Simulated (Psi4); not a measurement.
**TPSSh/def2-SVPD run of C2H3BeN (SMILES [CH3][Be][C]#N)**

What is the energy change on altering one bond length of C2H3BeN at TPSSh/def2-SVPD? 

The calculation is run with Psi4 1.11.

5 further runs of the same task are left out: 2 that didn't finish, 3 set aside as unsound or not needed.

**1. The molecule**

C2H3BeN has 7 atoms, charge 0, and is taken as a singlet. SMILES: `[CH3][Be][C]#N`. The shape comes from GFN2-xTB, which is rough for such elements, and wasn't checked as a minimum.

Bond lengths: Be1–C2 1.714 Å, Be1–C6 1.687 Å, C6–N7 1.150 Å, C2–H3 1.091 Å, C2–H4 1.091 Å, C2–H5 1.092 Å. Angles: C2–Be1–C6 179.1°, Be1–C6–N7 179.4°, Be1–C2–H3 114.6°, Be1–C2–H4 114.0°, Be1–C2–H5 114.0°, H3–C2–H4 104.3°, H3–C2–H5 104.4°, H4–C2–H5 104.3°.

**2. Energy and gradient at TPSSh/def2-SVPD**

Contents of calc.py:

```python
import psi4

psi4.set_memory(1600000000)
psi4.set_num_threads(1)
psi4.core.set_output_file('c2h3ben.out', False)

mol = psi4.geometry("""
0 1
Be     0.009220     0.016580    -0.524630
C     -0.000450    -0.010350     1.189130
H      0.745870     0.633240     1.657160
H      0.185750    -0.996460     1.618410
H     -0.946920     0.303530     1.633210
C      0.001310     0.021390    -2.211620
N      0.005220     0.032070    -3.361650
symmetry c1
no_reorient
no_com
""")

options = {'basis': 'def2-SVPD', 'puream': True, 'e_convergence': 1e-09, 'd_convergence': 1e-08, 'scf_type': 'pk', 'dft_radial_points': 99, 'dft_spherical_points': 590}
psi4.set_options(options)

e_tot, wfn = psi4.gradient("tpssh", molecule=mol, return_wfn=True)
psi4.oeprop(wfn, "MULLIKEN_CHARGES", "LOWDIN_CHARGES", "MAYER_INDICES", title="TPSSH")
print('gradient / Eh bohr^-1')
print(e_tot.np.round(6))
print(f'energy = {wfn.energy():.10f} Eh')
for k, v in sorted(psi4.core.scalar_variables().items()):
    print(f'{k:45s} {v:18.10f}')
```

The run is started by

```
python calc.py
```

c2h3ben.out:

```text
[...]
  Running in c1 symmetry.
[...]
  Nuclear repulsion =   66.865078748112495
[...]
  Multiplicity = 1
[...]
  Nalpha       = 13
  Nbeta        = 13
[...]
    Number of basis functions: 96
[...]
   @RKS iter   1:  -147.01492442135270   -5.75406e-01   9.02229e-03 DIIS/ADIIS
[...]
   @RKS iter  11:  -147.42133662479768   -1.08002e-12   2.96870e-09 DIIS
[...]
  @RKS Final Energy:  -147.42133662479768
   => Energetics <=
    Nuclear Repulsion Energy =             66.8650787481124951
    One-Electron Energy =                -329.7572766361730601
    Two-Electron Energy =                 135.0726130892488754
    DFT Exchange-Correlation Energy =     -19.6017518259860104
    Empirical Dispersion Energy =           0.0000000000000000
    VV10 Nonlocal Energy =                  0.0000000000000000
    Total Energy =                       -147.4213366247976751
[...]
 Multipole Moments:
 ------------------------------------------------------------------------------------
     Multipole            Electronic (a.u.)      Nuclear  (a.u.)        Total (a.u.)
 ------------------------------------------------------------------------------------
 L = 1.  Multiply by 2.5417464519 to convert [e a0] to [Debye]
 Dipole X            :         -0.1130864            0.1195819            0.0064954
 Dipole Y            :         -0.5626833            0.5619290           -0.0007543
 Dipole Z            :         52.0682646          -50.7509195            1.3173452
 Magnitude           :                                                    1.3173614
[...]
  -Total Gradient:
     Atom            X                  Y                   Z
    ------   -----------------  -----------------  -----------------
       1        0.000478090300     0.000683733891    -0.010201498531
       2       -0.000010732872    -0.000220736800     0.015551342002
       3       -0.007964759256    -0.007033799760    -0.000234928281
       4       -0.001969880219     0.010253273471     0.000150022669
       5        0.009759034548    -0.003400381598    -0.000028301778
       6       -0.000302200586    -0.000043496885    -0.043679866338
       7        0.000010217309    -0.000238463865     0.038444228861
[...]
  Mulliken Charges: (a.u.)
   Center  Symbol    Alpha    Beta     Spin     Total
       1    BE     1.88773  1.88773  0.00000  0.22454
       2     C     2.92637  2.92637  0.00000  0.14726
       3     H     0.50356  0.50356  0.00000 -0.00713
       4     H     0.50257  0.50257  0.00000 -0.00514
       5     H     0.50218  0.50218  0.00000 -0.00436
       6     C     3.03442  3.03442  0.00000 -0.06885
       7     N     3.64316  3.64316  0.00000 -0.28632
   Total alpha = 13.00000, Total beta = 13.00000, Total charge =  0.00000
  Lowdin Charges: (a.u.)
[...]
```

On the terminal:

```text
gradient / Eh bohr^-1
[[ 4.7800e-04  6.8400e-04 -1.0201e-02]
 [-1.1000e-05 -2.2100e-04  1.5551e-02]
 [-7.9650e-03 -7.0340e-03 -2.3500e-04]
 [-1.9700e-03  1.0253e-02  1.5000e-04]
 [ 9.7590e-03 -3.4000e-03 -2.8000e-05]
 [-3.0200e-04 -4.3000e-05 -4.3680e-02]
 [ 1.0000e-05 -2.3800e-04  3.8444e-02]]
energy = -147.4213366248 Eh
CURRENT ENERGY                                   -147.4213366248
CURRENT REFERENCE ENERGY                         -147.4213366248
DD SOLVATION ENERGY                                 0.0000000000
DFT FUNCTIONAL TOTAL ENERGY                      -147.4213366248
DFT TOTAL ENERGY                                 -147.4213366248
DFT VV10 ENERGY                                     0.0000000000
DFT XC ENERGY                                     -19.6017518260
GRID ELECTRONS ALPHA                               12.9999999123
GRID ELECTRONS BETA                                12.9999999123
GRID ELECTRONS TOTAL                               25.9999998246
NUCLEAR REPULSION ENERGY                           66.8650787481
ONE-ELECTRON ENERGY                              -329.7572766362
PCM POLARIZATION ENERGY                             0.0000000000
PE ENERGY                                           0.0000000000
SCF ITERATION ENERGY                             -147.4213366248
SCF ITERATIONS                                     11.0000000000
SCF TOTAL ENERGY                                 -147.4213366248
TWO-ELECTRON ENERGY                               135.0726130892
XC GRID RADIAL POINTS                              99.0000000000
XC GRID SPHERICAL POINTS                          590.0000000000
XC GRID TOTAL POINTS                           393352.0000000000
```

Wall time 68 s (1 thread of Intel Xeon Platinum 8259CL at 2.50GHz (Skylake/Cascade Lake), shared host); peak memory 0.86 GiB.

**3. The distorted shape: the energy at TPSSh/def2-SVPD**

Contents of input.json:

```json
{
 "schema_name": "qcschema_input",
 "schema_version": 1,
 "molecule": {
  "schema_name": "qcschema_molecule",
  "schema_version": 2,
  "symbols": ["Be", "C", "H", "H", "H", "C", "N"],
  "geometry": [0.91177207, -0.26526275, -1.41103204, 0.89349842, -0.31615307, 1.827505, 2.30383882, 0.90005577, 2.71195352, 1.24536542, -2.1796309, 2.63872663, -1.78941946, 0.57358857, 3.0863196, 0.89682433, -0.25617316, -4.59898112, 0.90421316, -0.23599089, -6.77222285],
  "molecular_charge": 0,
  "molecular_multiplicity": 1,
  "fix_symmetry": "c1",
  "fix_com": true,
  "fix_orientation": true
 },
 "driver": "energy",
 "model": {
  "method": "tpssh",
  "basis": "def2-SVPD"
 },
 "keywords": {
  "puream": true,
  "e_convergence": 1e-09,
  "d_convergence": 1e-08,
  "scf_type": "pk",
  "dft_radial_points": 99,
  "dft_spherical_points": 590,
  "scf_properties": ["MAYER_INDICES", "QUADRUPOLE", "MULLIKEN_CHARGES"]
 }
}
```

The run is started by

```
psi4 --qcschema input.json -n 1 --memory 1600MB
```

stdout:

```text
[...]
  Running in c1 symmetry.
[...]
  Nuclear repulsion =   65.518275842923657
[...]
  Multiplicity = 1
[...]
  Nalpha       = 13
  Nbeta        = 13
[...]
    Number of basis functions: 96
[...]
   @RKS iter   1:  -146.88176407123356   -5.82308e-01   9.29150e-03 ADIIS/DIIS
[...]
   @RKS iter  12:  -147.35199816043846   -9.94760e-13   1.97005e-09 DIIS
[...]
    Orbital Energies [Eh]
    ---------------------
    Doubly Occupied:
       1A    -14.270579     2A    -10.155119     3A    -10.137616
       4A     -4.037052     5A     -0.876302     6A     -0.651086
       7A     -0.477665     8A     -0.394602     9A     -0.348217
      10A     -0.342953    11A     -0.340040    12A     -0.338140
      13A     -0.311335
[...]
  @RKS Final Energy:  -147.35199816043846
   => Energetics <=
    Nuclear Repulsion Energy =             65.5182758429236571
    One-Electron Energy =                -327.0006179701198903
    Two-Electron Energy =                 133.6130293629593098
    DFT Exchange-Correlation Energy =     -19.4826853962014965
    Empirical Dispersion Energy =           0.0000000000000000
    VV10 Nonlocal Energy =                  0.0000000000000000
    Total Energy =                       -147.3519981604384554
[...]
 Multipole Moments:
 ------------------------------------------------------------------------------------
     Multipole            Electronic (a.u.)      Nuclear  (a.u.)        Total (a.u.)
 ------------------------------------------------------------------------------------
 L = 1.  Multiply by 2.5417464519 to convert [e a0] to [Debye]
 Dipole X            :        -22.2984170           22.4783017            0.1798847
 Dipole Y            :          6.7942237           -6.8529312           -0.0587075
 Dipole Z            :         62.5004114          -61.2415451            1.2588663
 Magnitude           :                                                    1.2730080
 L = 2.  Multiply by 1.3450342976 to convert [e a0^2] to [Debye ang]
 Quadrupole XX       :        -45.6089690           28.7249535          -16.8840155
 Quadrupole XY       :          7.0944876           -7.2017308           -0.1072432
[...]
  Mulliken Charges: (a.u.)
   Center  Symbol    Alpha    Beta     Spin     Total
       1    BE     1.85187  1.85187  0.00000  0.29626
       2     C     3.08807  3.08807  0.00000 -0.17614
       3     H     0.49692  0.49692  0.00000  0.00616
       4     H     0.49441  0.49441  0.00000  0.01118
       5     H     0.42026  0.42026  0.00000  0.15948
       6     C     3.00288  3.00288  0.00000 -0.00576
       7     N     3.64559  3.64559  0.00000 -0.29118
   Total alpha = 13.00000, Total beta = 13.00000, Total charge =  0.00000
  Mayer Bond Indices:
[...]
```

The result, in JSON:

```text
{
 "driver": "energy",
 "model": {
  "method": "tpssh",
  "basis": "def2-SVPD"
 },
 "success": true,
 "return_result": -147.35199816043846,
 "properties": {
  "calcinfo_nbasis": 96,
  "calcinfo_nmo": 96,
  "calcinfo_nalpha": 13,
  "calcinfo_nbeta": 13,
  "calcinfo_natom": 7,
  "nuclear_repulsion_energy": 65.51827584292366,
  "return_energy": -147.35199816043846,
  "scf_one_electron_energy": -327.0006179701199,
  "scf_two_electron_energy": 133.6130293629593,
  "scf_xc_energy": -19.482685396201497,
  "scf_dipole_moment": [0.1798846819228146, -0.0587074704406394, 1.258866317974551],
  "scf_total_energy": -147.35199816043846,
  "scf_iterations": 12
 }
}
```

Wall time 62 s (1 thread of Intel Xeon Platinum 8259CL at 2.50GHz (Skylake/Cascade Lake), shared host); peak memory 0.85 GiB.

**4. What came out**

At TPSSh/def2-SVPD:

| quantity | value |
| --- | --- |
| first shape: total energy | -147.42134 Eh |
| first shape: dipole moment | 3.35 D |
| first shape: HOMO energy | -8.70 eV |
| first shape: LUMO energy | -1.91 eV |
| first shape: HOMO–LUMO gap | 6.79 eV |
| first shape: largest force on an atom | 2.246 eV/Å |
| distorted shape: total energy | -147.35200 Eh |
| distorted shape: dipole moment | 3.24 D |
| distorted shape: HOMO energy | -8.47 eV |
| distorted shape: LUMO energy | -2.28 eV |
| distorted shape: HOMO–LUMO gap | 6.19 eV |
| energy change with the C2–H5 bond stretched from 1.092 to 1.637 Å | 1.887 eV |

In words: With the C2–H5 bond stretched from 1.092 to 1.637 Å the energy rises by 1.89 eV (44 kcal/mol). The first shape isn't relaxed at this level, so the change isn't measured from a minimum. The largest force (first shape) is 2.25 eV/Å: the shape isn't a stationary point for this species at this level.
